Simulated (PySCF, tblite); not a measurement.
**C₅H₁₂GeO: geometry, infrared bands and NMR shifts**

Wanted: the infrared bands and NMR shifts of C₅H₁₂GeO (`[CH3][GeH2][C@H](C)C(C)=O`), by calculation.

The runs use tblite 0.8.0 and PySCF 2.14.0, with density-fitted response routines of our own; the level of theory stands in each step. All values are computed, except where a source is named. Atoms count from 0, in the outputs and in this text.

## (1) The molecule as given

19 atoms, charge 0, multiplicity 1; geometry from: force field or distance geometry start.

Bonds of the start (Å): C0–Ge1 1.94, Ge1–C2 1.95, C2–C3 1.53, C2–C4 1.48, C4–C5 1.50, C4–O6 1.23, C0–H7 1.12, C0–H8 1.10, C0–H9 1.14, Ge1–H10 1.55, Ge1–H11 1.57, C2–H12 1.14, C3–H13 1.10, C3–H14 1.11, C3–H15 1.13, C5–H16 1.10, C5–H17 1.13, C5–H18 1.12.

## (2) Relaxing the molecule with GFN2-xTB

The job: settings as JSON, then the geometry in Å.

```
{"job": {"kind": "relax", "xc": "GFN2-xTB", "basis": "xTB"}, "charge": 0, "multiplicity": 1}
C     -1.867300    -1.490500     0.848500
Ge    -1.564300     0.209600    -0.035700
C      0.191600     0.956000     0.385400
C      0.704100     1.858900    -0.732500
C      1.169000    -0.048800     0.856700
C      1.757900    -1.086100    -0.051000
O      1.565700    -0.082500     2.019300
H     -1.064900    -1.726600     1.597300
H     -2.019600    -2.326800     0.149500
H     -2.826500    -1.404100     1.462200
H     -1.729000     0.055600    -1.570000
H     -2.636400     1.256900     0.420200
H     -0.000200     1.636800     1.279200
H      0.937000     1.276800    -1.640500
H     -0.011700     2.689700    -0.925200
H      1.645500     2.320200    -0.314700
H      1.129500    -1.285900    -0.934200
H      1.820800    -2.033100     0.562900
H      2.789100    -0.767100    -0.354600
```

The run is started by

```
OMP_NUM_THREADS=1 python probes_run.py task.json out
```

The driver reads the jobs from task.json and runs them one after another.

**Question.** This job is followed by: GFN2-xTB harmonic vibrations, gas phase; GIAO PBE0/pcSseg-1 NMR shielding, non-relativistic, gas phase. Predict these results of the whole session: strongest single infrared mode (GFN2-xTB); zero-point energy (GFN2-xTB); 13C shifts against TMS (PBE0/pcSseg-1); 1H shifts against TMS (PBE0/pcSseg-1, means over atoms taken as alike); 73Ge shifts against GeMe4 (PBE0/pcSseg-1); 17O shifts against H2O (PBE0/pcSseg-1).

As calculated:

```
                                                              quantity                                   value
                             strongest single infrared mode (GFN2-xTB)                   1961 cm⁻¹, 547 km/mol
                                          zero-point energy (GFN2-xTB)                           94.8 kcal/mol
                                13C shifts against TMS (PBE0/pcSseg-1)       214.5, 43.4, 28.5, 15.6, -6.3 ppm
1H shifts against TMS (PBE0/pcSseg-1, means over atoms taken as alike)  4.01, 3.76, 2.44, 2.16, 1.45, 0.42 ppm
                             73Ge shifts against GeMe4 (PBE0/pcSseg-1)                                -108 ppm
                                17O shifts against H2O (PBE0/pcSseg-1)                               654.2 ppm
```

What this shows: Over 157 steps the energy fell by 0.564 eV; of the close pairs, Ge1–C2 changed most, 1.954 to 2.016 Å. All 51 modes are real, so the xTB geometry is a minimum. The strongest single mode, at 1961 cm⁻¹, moves mainly H10 and H11. Unscaled tight-binding wavenumbers are off by several per cent, some by more. Its intensities can rank the bands wrongly. The most deshielded carbon is C4 (ketone carbonyl carbon), at 214.5 ppm: the double bond to the heteroatom, with no lone-pair donor beside it, deshields it most. At PBE0/pcSseg-1: The largest span, 1197 ppm, is at O6, where the paramagnetic term is -721 ppm. Spin-orbit coupling is left out, which matters for shieldings and couplings at and beside the heavy atoms.

Wall time with 19 atoms in the input: PBE0/pcSseg-1 NMR shielding in PySCF, 73 s, on one thread of Arm Neoverse N1. The hosts were shared with other jobs.
